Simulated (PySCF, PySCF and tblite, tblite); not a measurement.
# C₂H₈Cl₂OSi₂: telling isomers apart by computed NMR, part 3 of 4

PySCF and tblite. Atoms count from 0. Earlier steps stand in the parts before.

## 9. Shieldings, isomer B, conformer 2: PBE0/pcSseg-1

The job: settings as JSON, then the geometry in Å.

```
{"job": {"xc": "PBE0", "basis": "pcSseg-1", "kind": "nmr", "pop": false}, "charge": 0, "multiplicity": 1}
C      2.416517    -0.549929    -0.659015
Si     1.496845     0.543963     0.581694
Cl     1.225522    -0.448686     2.309622
O      0.030558     0.937810     0.004052
Si    -1.455626     0.629643    -0.574484
C     -2.450549    -0.386419     0.674321
Cl    -1.242497    -0.402803    -2.287299
H      2.527459    -0.043165    -1.613257
H      3.409577    -0.808847    -0.303817
H      1.880223    -1.478492    -0.844758
H      2.096367     1.844249     0.841532
H     -1.969908     1.962074    -0.853513
H     -1.990998    -1.355818     0.857177
H     -3.463526    -0.563866     0.325332
H     -2.514376     0.128276     1.628635
```

Log:

```text
coarse grid: 14720 points
cycle   1  E = -1654.8675858550  dE =  6.863e-01  |g| = 8.488e-01  |ddm| = 3.541e+00
cycle   2  E = -1654.7214578973  dE =  1.461e-01  |g| = 1.231e+00  |ddm| = 1.531e+00
cycle   3  E = -1655.0010642161  dE = -2.796e-01  |g| = 1.646e-01  |ddm| = 1.012e+00
cycle   4  E = -1655.0067201692  dE = -5.656e-03  |g| = 3.108e-02  |ddm| = 1.643e-01
cycle   5  E = -1655.0069376482  dE = -2.175e-04  |g| = 6.172e-03  |ddm| = 2.995e-02
cycle   6  E = -1655.0069462671  dE = -8.619e-06  |g| = 2.244e-03  |ddm| = 8.342e-03
final grid: 123944 points
cycle   7  E = -1655.0540947364  dE = -2.400e-05  |g| = 1.124e-02  |ddm| = 1.915e-02
cycle   8  E = -1655.0540704180  dE =  2.432e-05  |g| = 1.568e-02  |ddm| = 1.819e-02
cycle   9  E = -1655.0541204282  dE = -5.001e-05  |g| = 1.683e-03  |ddm| = 1.119e-02
cycle  10  E = -1655.0541209365  dE = -5.083e-07  |g| = 3.387e-04  |ddm| = 1.407e-03
cycle  11  E = -1655.0541209599  dE = -2.342e-08  |g| = 3.523e-05  |ddm| = 2.877e-04
cycle  12  E = -1655.0541209601  dE = -2.319e-10  |g| = 1.130e-05  |ddm| = 4.980e-05
converged SCF energy = -1655.0541209601

GIAO shielding tensors (ppm)
atom      isotropic    diamagn.    paramagn.     s11        s22        s33       span
  0 C      180.620     255.742     -75.121    171.386    177.173    193.302     21.917
  1 Si     355.649     880.213    -524.564    330.595    353.076    383.277     52.682
  2 Cl     891.999    1150.573    -258.574    760.245    926.542    989.210    228.965
  3 O      228.003     402.592    -174.589    199.995    211.165    272.850     72.855
  4 Si     355.723     880.225    -524.502    330.544    353.341    383.283     52.739
  5 C      180.619     255.709     -75.090    171.444    177.030    193.384     21.941
  6 Cl     891.974    1150.608    -258.634    760.588    926.261    989.073    228.485
  7 H       31.099      31.085       0.014     26.516     29.237     37.543     11.026
  8 H       31.418      28.429       2.989     26.761     28.671     38.822     12.061
  9 H       30.973      33.416      -2.443     27.386     29.859     35.674      8.288
 10 H       26.266      28.437      -2.171     22.536     23.758     32.502      9.966
 11 H       26.268      28.455      -2.186     22.541     23.758     32.506      9.965
 12 H       30.981      33.345      -2.363     27.456     29.798     35.689      8.233
 13 H       31.417      28.399       3.018     26.786     28.644     38.820     12.034
 14 H       31.096      31.101      -0.005     26.487     29.272     37.530     11.044
```

It took 20 s on 1 thread of Arm Neoverse V2, shared host; peak memory 1.1 GiB.

This run: HOMO -8.60 eV, LUMO 0.88 eV; dipole 0.10 D.

## 10. Boltzmann average, isomer B: properties at PBE0/pcSseg-1

The job: settings as JSON, then the geometry in Å.

```
{"job": {"study": "conf", "smiles": "C[Si@H](Cl)O[Si@H](C)Cl", "search": {"seed": 9444, "n_embed": 200, "ff_keep": 30, "window": 2.5, "nmax": 7, "temps": [250, 298.15, 350], "t_ref": 298.15, "order": 0.001}, "level": {"nmr": {"xc": "PBE0", "basis": "pcSseg-1"}}, "kind": "conf"}, "charge": 0, "multiplicity": 1}
C      2.416517    -0.549929    -0.659015
Si     1.496845     0.543963     0.581694
Cl     1.225522    -0.448686     2.309622
O      0.030558     0.937810     0.004052
Si    -1.455626     0.629643    -0.574484
C     -2.450549    -0.386419     0.674321
Cl    -1.242497    -0.402803    -2.287299
H      2.527459    -0.043165    -1.613257
H      3.409577    -0.808847    -0.303817
H      1.880223    -1.478492    -0.844758
H      2.096367     1.844249     0.841532
H     -1.969908     1.962074    -0.853513
H     -1.990998    -1.355818     0.857177
H     -3.463526    -0.563866     0.325332
H     -2.514376     0.128276     1.628635
```

Log:

```text
conformer  sym    E(xTB)   E(DFT)   G(298.15 K)  weight  dipole/D
    1     C2      0.000    0.101    0.098   0.4588    0.264
    2     C2      0.021    0.000    0.000   0.5412    0.105

mean shielding (ppm) by class
class atoms           250 K   298.15 K      350 K
  0 C  0,5          180.606    180.606    180.606
  1 Si 1,4           355.77    355.771    355.771
  2 Cl 2,6          892.016    892.016    892.017
  3 O  3            228.107    228.108    228.109
  4 H  7,8,9         31.171     31.171     31.171
  5 H  10,11         26.265     26.265     26.265
```

Run time: 46 s. Hardware: 1 thread of Arm Neoverse V2, shared host. This counts the runs that the step sums up.

The search (ETKDG and KDG, MMFF94s, GFN2-xTB) embedded 200 structures, kept 4 distinct ones after the force field and 2 after xTB; 2 were carried on (window 2.5 kcal/mol at the search's own energies). Energies: PBE0/pcSseg-1 with D3(BJ).

The conformers at 298 K:

```
no.  group  mirror pair  ΔE xTB  ΔE DFT    ΔG  weight (%)  μ (D)  Cl2–Si1–O3–Si4 (°)  Si1–O3–Si4–Cl6 (°)     A, B, C (GHz)
  1     C2           no    0.00    0.10  0.10        45.9   0.26                 -69                 -69  1.88, 0.72, 0.60
  2     C2           no    0.02    0.00  0.00        54.1   0.10                 -62                 -61  1.79, 0.75, 0.61
```

Energies in kcal/mol. ΔG holds xTB vibrations and rotation, symmetry numbers and mirror pairs.

Weights (%) by temperature:

```
no.  250 K  298 K  350 K
  2   54.7   54.1   53.7
  1   45.3   45.9   46.3
```

How the weights hang on the way they are made:

```
                      scheme    2   1  mean μ (D)
             DFT free energy   54  46        0.18
DFT energy, symmetry counted   54  46        0.18
            DFT energy alone   54  46        0.18
xTB energy, symmetry counted   49  51        0.19
             xTB free energy   49  51        0.19
       lowest conformer only  100   0        0.10
               equal weights   50  50        0.18
```

Shifts against references run at the same level ($^{1}$H TMS 31.72, $^{17}$O H2O 336.1, $^{13}$C TMS 186.9, $^{35}$Cl HCl 950, $^{29}$Si TMS 349.2 ppm of shielding), by class of atoms, at 298 K:

```
                atoms                               environment  no. 2  no. 1  average
               C0, C5                methyl carbon bonded to Si    6.3    6.3      6.3
             H10, H11  hydrogen on a silicon bonded to C, Cl, O   5.45   5.45     5.45
H7, H8, H9 and 3 more  hydrogen on a methyl carbon bonded to Si   0.55   0.54     0.55
             Si1, Si4             silicon bonded to C, Cl, O, H   -6.5   -6.7     -6.6
             Cl2, Cl6                     chlorine bonded to Si     58     58       58
                   O3                     oxygen bonded to 2 Si  108.1  107.8    108.0
```

Effective distances for nuclear Overhauser effects, ⟨r⁻⁶⟩^(−1/6) over all pairs of two classes (Å): H7···H10 3.65.

## 11. Shieldings, isomer B, conformer 1: B97-2/def2-SVP

The job: settings as JSON, then the geometry in Å.

```
{"job": {"xc": "B97-2", "basis": "def2-SVP", "grid": 3, "kind": "nmr", "pop": false}, "charge": 0, "multiplicity": 1}
C      2.439912     0.014004    -0.477645
Si     1.350208    -0.346624     1.027613
Cl     0.905140    -2.307072     1.098367
O     -0.052306     0.465807     0.920669
Si    -1.418859     0.958230     0.193679
C     -2.383404    -0.526239    -0.476274
Cl    -0.890077     2.172502    -1.320331
H      2.608833     1.081324    -0.587217
H      3.409629    -0.467427    -0.392585
H      1.978095    -0.338683    -1.397834
H      1.879257     0.093990     2.309788
H     -2.081721     1.721809     1.240324
H     -1.824457    -1.049322    -1.249805
H     -3.333072    -0.222892    -0.906850
H     -2.591591    -1.241418     0.314175
```

Log:

```text
coarse grid: 14720 points
cycle   1  E = -1654.9990855005  dE =  6.124e-01  |g| = 8.306e-01  |ddm| = 3.825e+00
cycle   2  E = -1654.8383516965  dE =  1.607e-01  |g| = 1.228e+00  |ddm| = 1.808e+00
cycle   3  E = -1655.1365334541  dE = -2.982e-01  |g| = 1.658e-01  |ddm| = 1.169e+00
cycle   4  E = -1655.1427706618  dE = -6.237e-03  |g| = 3.133e-02  |ddm| = 2.024e-01
cycle   5  E = -1655.1430296749  dE = -2.590e-04  |g| = 7.269e-03  |ddm| = 3.811e-02
cycle   6  E = -1655.1430433960  dE = -1.372e-05  |g| = 1.343e-03  |ddm| = 9.414e-03
cycle   7  E = -1655.1430438605  dE = -4.645e-07  |g| = 4.327e-04  |ddm| = 2.118e-03
final grid: 196904 points
cycle   8  E = -1655.3085692988  dE = -2.051e-05  |g| = 6.569e-03  |ddm| = 2.267e-02
cycle   9  E = -1655.3085587748  dE =  1.052e-05  |g| = 9.770e-03  |ddm| = 1.606e-02
cycle  10  E = -1655.3085784137  dE = -1.964e-05  |g| = 1.016e-03  |ddm| = 9.233e-03
cycle  11  E = -1655.3085786282  dE = -2.145e-07  |g| = 1.191e-04  |ddm| = 1.218e-03
cycle  12  E = -1655.3085786321  dE = -3.877e-09  |g| = 4.212e-05  |ddm| = 2.066e-04
cycle  13  E = -1655.3085786326  dE = -5.130e-10  |g| = 6.844e-06  |ddm| = 5.489e-05
converged SCF energy = -1655.3085786326

GIAO shielding tensors (ppm)
atom      isotropic    diamagn.    paramagn.     s11        s22        s33       span
  0 C      189.819     250.165     -60.346    181.840    187.004    200.614     18.774
  1 Si     423.147     882.134    -458.987    405.177    418.956    445.307     40.131
  2 Cl     930.287    1150.044    -219.757    817.554    963.619   1009.687    192.133
  3 O      243.889     396.775    -152.886    218.423    220.448    292.795     74.372
  4 Si     423.140     882.151    -459.010    405.184    418.900    445.336     40.152
  5 C      189.828     250.162     -60.334    181.860    187.005    200.620     18.760
  6 Cl     930.274    1150.079    -219.806    817.555    963.623   1009.644    192.089
  7 H       31.430      31.420       0.010     26.733     30.002     37.554     10.821
  8 H       31.713      28.597       3.116     27.270     29.005     38.864     11.594
  9 H       31.400      33.530      -2.129     28.300     29.978     35.922      7.622
 10 H       26.463      29.433      -2.970     22.638     24.005     32.746     10.108
 11 H       26.464      29.445      -2.981     22.638     24.006     32.747     10.110
 12 H       31.399      33.521      -2.121     28.299     29.976     35.923      7.625
 13 H       31.714      28.607       3.107     27.272     29.006     38.865     11.593
 14 H       31.431      31.390       0.041     26.736     30.002     37.556     10.820
```

Run time: 19 s. Hardware: 1 thread of Arm Neoverse V2, shared host; peak memory 1 GiB.

In short: HOMO -8.16 eV, LUMO 1.23 eV; dipole 0.43 D.

## 12. Single-point energy, isomer B, conformer 1: BP86/6-31+G*

The job, as its differences from that of step 11:

```diff
@@ -1,2 +1,2 @@
-{"job": {"xc": "B97-2", "basis": "def2-SVP", "grid": 3, "kind": "nmr", "pop": false}, "charge": 0, "multiplicity": 1}
+{"job": {"xc": "BP86", "basis": "6-31+G*", "kind": "sp"}, "charge": 0, "multiplicity": 1}
 C      2.439912     0.014004    -0.477645
```

Log:

```text
coarse grid: 14720 points
cycle   1  E = -1655.7994440605  dE =  6.979e-01  |g| = 1.005e+00  |ddm| = 4.193e+00
cycle   2  E = -1655.1491060500  dE =  6.503e-01  |g| = 2.005e+00  |ddm| = 3.889e+00
cycle   3  E = -1655.9879107772  dE = -8.388e-01  |g| = 3.544e-01  |ddm| = 3.248e+00
cycle   4  E = -1656.0172453756  dE = -2.933e-02  |g| = 7.426e-02  |ddm| = 7.040e-01
cycle   5  E = -1656.0185855905  dE = -1.340e-03  |g| = 2.364e-02  |ddm| = 2.248e-01
cycle   6  E = -1656.0187492912  dE = -1.637e-04  |g| = 5.893e-03  |ddm| = 6.818e-02
cycle   7  E = -1656.0187586120  dE = -9.321e-06  |g| = 1.586e-03  |ddm| = 2.464e-02
final grid: 123944 points
cycle   8  E = -1655.9013886122  dE = -1.059e-05  |g| = 9.660e-03  |ddm| = 6.838e-02
cycle   9  E = -1655.9013228363  dE =  6.578e-05  |g| = 1.988e-02  |ddm| = 3.958e-02
cycle  10  E = -1655.9014088991  dE = -8.606e-05  |g| = 2.160e-03  |ddm| = 2.652e-02
cycle  11  E = -1655.9014099252  dE = -1.026e-06  |g| = 1.786e-04  |ddm| = 3.131e-03
cycle  12  E = -1655.9014099989  dE = -7.374e-08  |g| = 6.232e-05  |ddm| = 7.641e-04
cycle  13  E = -1655.9014100000  dE = -1.075e-09  |g| = 1.593e-05  |ddm| = 2.091e-04
cycle  14  E = -1655.9014100001  dE = -8.504e-11  |g| = 3.335e-06  |ddm| = 8.416e-05
converged SCF energy = -1655.9014100001
```

It took 19 s on 1 thread of Arm Neoverse V2, shared host; peak memory 0.71 GiB.

Key values: HOMO -7.26 eV, LUMO -0.42 eV; dipole 0.39 D.

## 13. Shieldings, isomer B, conformer 2: B97-2/def2-SVP

The job: settings as JSON, then the geometry in Å.

```
{"job": {"xc": "B97-2", "basis": "def2-SVP", "grid": 3, "kind": "nmr", "pop": false}, "charge": 0, "multiplicity": 1}
C      2.416517    -0.549929    -0.659015
Si     1.496845     0.543963     0.581694
Cl     1.225522    -0.448686     2.309622
O      0.030558     0.937810     0.004052
Si    -1.455626     0.629643    -0.574484
C     -2.450549    -0.386419     0.674321
Cl    -1.242497    -0.402803    -2.287299
H      2.527459    -0.043165    -1.613257
H      3.409577    -0.808847    -0.303817
H      1.880223    -1.478492    -0.844758
H      2.096367     1.844249     0.841532
H     -1.969908     1.962074    -0.853513
H     -1.990998    -1.355818     0.857177
H     -3.463526    -0.563866     0.325332
H     -2.514376     0.128276     1.628635
```

Log:

```text
coarse grid: 14720 points
cycle   1  E = -1654.9997686154  dE =  6.136e-01  |g| = 8.307e-01  |ddm| = 3.828e+00
cycle   2  E = -1654.8385982843  dE =  1.612e-01  |g| = 1.229e+00  |ddm| = 1.804e+00
cycle   3  E = -1655.1372561091  dE = -2.987e-01  |g| = 1.656e-01  |ddm| = 1.165e+00
cycle   4  E = -1655.1434819009  dE = -6.226e-03  |g| = 3.141e-02  |ddm| = 2.017e-01
cycle   5  E = -1655.1437424148  dE = -2.605e-04  |g| = 7.230e-03  |ddm| = 3.818e-02
cycle   6  E = -1655.1437559719  dE = -1.356e-05  |g| = 1.323e-03  |ddm| = 9.306e-03
cycle   7  E = -1655.1437564209  dE = -4.489e-07  |g| = 4.318e-04  |ddm| = 2.084e-03
final grid: 196904 points
cycle   8  E = -1655.3087415373  dE = -1.956e-05  |g| = 6.409e-03  |ddm| = 2.133e-02
cycle   9  E = -1655.3087316084  dE =  9.929e-06  |g| = 9.497e-03  |ddm| = 1.575e-02
cycle  10  E = -1655.3087502842  dE = -1.868e-05  |g| = 1.013e-03  |ddm| = 9.033e-03
cycle  11  E = -1655.3087504964  dE = -2.122e-07  |g| = 1.171e-04  |ddm| = 1.204e-03
cycle  12  E = -1655.3087505002  dE = -3.833e-09  |g| = 3.804e-05  |ddm| = 1.971e-04
cycle  13  E = -1655.3087505006  dE = -4.243e-10  |g| = 6.895e-06  |ddm| = 5.028e-05
converged SCF energy = -1655.3087505006

GIAO shielding tensors (ppm)
atom      isotropic    diamagn.    paramagn.     s11        s22        s33       span
  0 C      189.922     249.974     -60.051    181.801    187.395    200.572     18.771
  1 Si     423.007     882.225    -459.219    404.217    418.642    446.161     41.943
  2 Cl     930.862    1150.220    -219.358    817.601    964.623   1010.360    192.759
  3 O      243.626     396.868    -153.242    219.715    227.415    283.748     64.033
  4 Si     423.067     882.236    -459.169    404.247    418.768    446.186     41.940
  5 C      189.928     249.950     -60.022    181.849    187.285    200.649     18.800
  6 Cl     930.911    1150.258    -219.348    817.954    964.348   1010.430    192.476
  7 H       31.454      31.060       0.393     26.953     29.720     37.688     10.735
  8 H       31.731      28.512       3.219     27.251     29.092     38.850     11.600
  9 H       31.315      33.277      -1.962     27.922     30.153     35.870      7.948
 10 H       26.468      29.640      -3.171     22.701     23.936     32.769     10.068
 11 H       26.471      29.657      -3.186     22.706     23.935     32.772     10.066
 12 H       31.322      33.207      -1.885     27.998     30.087     35.881      7.883
 13 H       31.730      28.484       3.245     27.273     29.066     38.850     11.577
 14 H       31.452      31.072       0.380     26.927     29.752     37.676     10.749
```

Wall time 19 s (1 thread of Arm Neoverse V2, shared host); peak memory 1 GiB.

In short: HOMO -8.19 eV, LUMO 1.24 eV; dipole 0.10 D.

## 14. Single-point energy, isomer B, conformer 2: BP86/6-31+G*

The job, as its differences from that of step 13:

```diff
@@ -1,2 +1,2 @@
-{"job": {"xc": "B97-2", "basis": "def2-SVP", "grid": 3, "kind": "nmr", "pop": false}, "charge": 0, "multiplicity": 1}
+{"job": {"xc": "BP86", "basis": "6-31+G*", "kind": "sp"}, "charge": 0, "multiplicity": 1}
 C      2.416517    -0.549929    -0.659015
```

Log:

```text
coarse grid: 14720 points
cycle   1  E = -1655.8003287140  dE =  6.989e-01  |g| = 1.006e+00  |ddm| = 4.210e+00
cycle   2  E = -1655.1476874940  dE =  6.526e-01  |g| = 2.008e+00  |ddm| = 4.099e+00
cycle   3  E = -1655.9889072929  dE = -8.412e-01  |g| = 3.545e-01  |ddm| = 3.452e+00
cycle   4  E = -1656.0182662322  dE = -2.936e-02  |g| = 7.443e-02  |ddm| = 6.898e-01
cycle   5  E = -1656.0196166953  dE = -1.350e-03  |g| = 2.344e-02  |ddm| = 2.221e-01
cycle   6  E = -1656.0197773391  dE = -1.606e-04  |g| = 5.839e-03  |ddm| = 6.521e-02
cycle   7  E = -1656.0197865768  dE = -9.238e-06  |g| = 1.595e-03  |ddm| = 2.425e-02
final grid: 123944 points
cycle   8  E = -1655.9015022002  dE = -7.129e-06  |g| = 9.490e-03  |ddm| = 6.361e-02
cycle   9  E = -1655.9014397977  dE =  6.240e-05  |g| = 1.928e-02  |ddm| = 4.103e-02
cycle  10  E = -1655.9015217827  dE = -8.198e-05  |g| = 2.254e-03  |ddm| = 2.710e-02
cycle  11  E = -1655.9015229157  dE = -1.133e-06  |g| = 1.695e-04  |ddm| = 3.039e-03
cycle  12  E = -1655.9015229204  dE = -4.753e-09  |g| = 6.366e-05  |ddm| = 6.561e-04
cycle  13  E = -1655.9015229215  dE = -1.129e-09  |g| = 1.474e-05  |ddm| = 1.978e-04
cycle  14  E = -1655.9015229216  dE = -7.731e-11  |g| = 3.048e-06  |ddm| = 7.569e-05
converged SCF energy = -1655.9015229216
```

Wall time 20 s (1 thread of Arm Neoverse V2, shared host); peak memory 0.71 GiB.

Key values: HOMO -7.28 eV, LUMO -0.40 eV; dipole 0.02 D.

## 15. The ensemble, isomer B: properties at B97-2/def2-SVP

The job, as its differences from that of step 10:

```diff
@@ -1,2 +1,2 @@
-{"job": {"study": "conf", "smiles": "C[Si@H](Cl)O[Si@H](C)Cl", "search": {"seed": 9444, "n_embed": 200, "ff_keep": 30, "window": 2.5, "nmax": 7, "temps": [250, 298.15, 350], "t_ref": 298.15, "order": 0.001}, "level": {"nmr": {"xc": "PBE0", "basis": "pcSseg-1"}}, "kind": "conf"}, "charge": 0, "multiplicity": 1}
+{"job": {"study": "conf", "smiles": "C[Si@H](Cl)O[Si@H](C)Cl", "search": {"seed": 9444, "n_embed": 200, "ff_keep": 30, "window": 2.5, "nmax": 7, "temps": [250, 298.15, 350], "t_ref": 298.15, "order": 0.001}, "level": {"nmr": {"xc": "B97-2", "basis": "def2-SVP", "grid": 3}, "sp": {"xc": "BP86", "basis": "6-31+G*"}, "change": "B97-2/def2-SVP; energies BP86/6-31+G*; grid level 3"}, "kind": "conf"}, "charge": 0, "multiplicity": 1}
 C      2.416517    -0.549929    -0.659015
```

Log:

```text
conformer  sym    E(xTB)   E(DFT)   G(298.15 K)  weight  dipole/D
    1     C2      0.000    0.109    0.106   0.4552    0.388
    2     C2      0.021    0.000    0.000   0.5448    0.020

mean shielding (ppm) by class
class atoms           250 K   298.15 K      350 K
  0 C  0,5           189.88    189.879    189.878
  1 Si 1,4          423.085    423.085    423.086
  2 Cl 2,6          930.614     930.61    930.608
  3 O  3            243.744    243.746    243.747
  4 H  7,8,9         31.507     31.507     31.507
  5 H  10,11         26.467     26.467     26.467
```

It took 77 s on 1 thread of Arm Neoverse V2, shared host. This counts the runs that the step sums up.

Against the first level, at 298 K (shieldings, ppm; largest changes first):

```
                atoms  PBE0/pcSseg-1  B97-2/def2-SVP  change
             Si1, Si4          355.8           423.1   +67.3
             Cl2, Cl6            892             931     +39
                   O3          228.1           243.7   +15.6
               C0, C5          180.6           189.9    +9.3
H7, H8, H9 and 3 more          31.17           31.51   +0.34
             H10, H11          26.27           26.47   +0.20
```

Weights: from PBE0/pcSseg-1 energies 1: 46 %, 2: 54 %; from BP86/6-31+G* energies 1: 46 %, 2: 54 % (with a dispersion term where the level has one and the same thermal terms, so they don't follow from the SCF energies alone). Times: 46 s and 77 s.

(Part 3 of 4 ends here.)
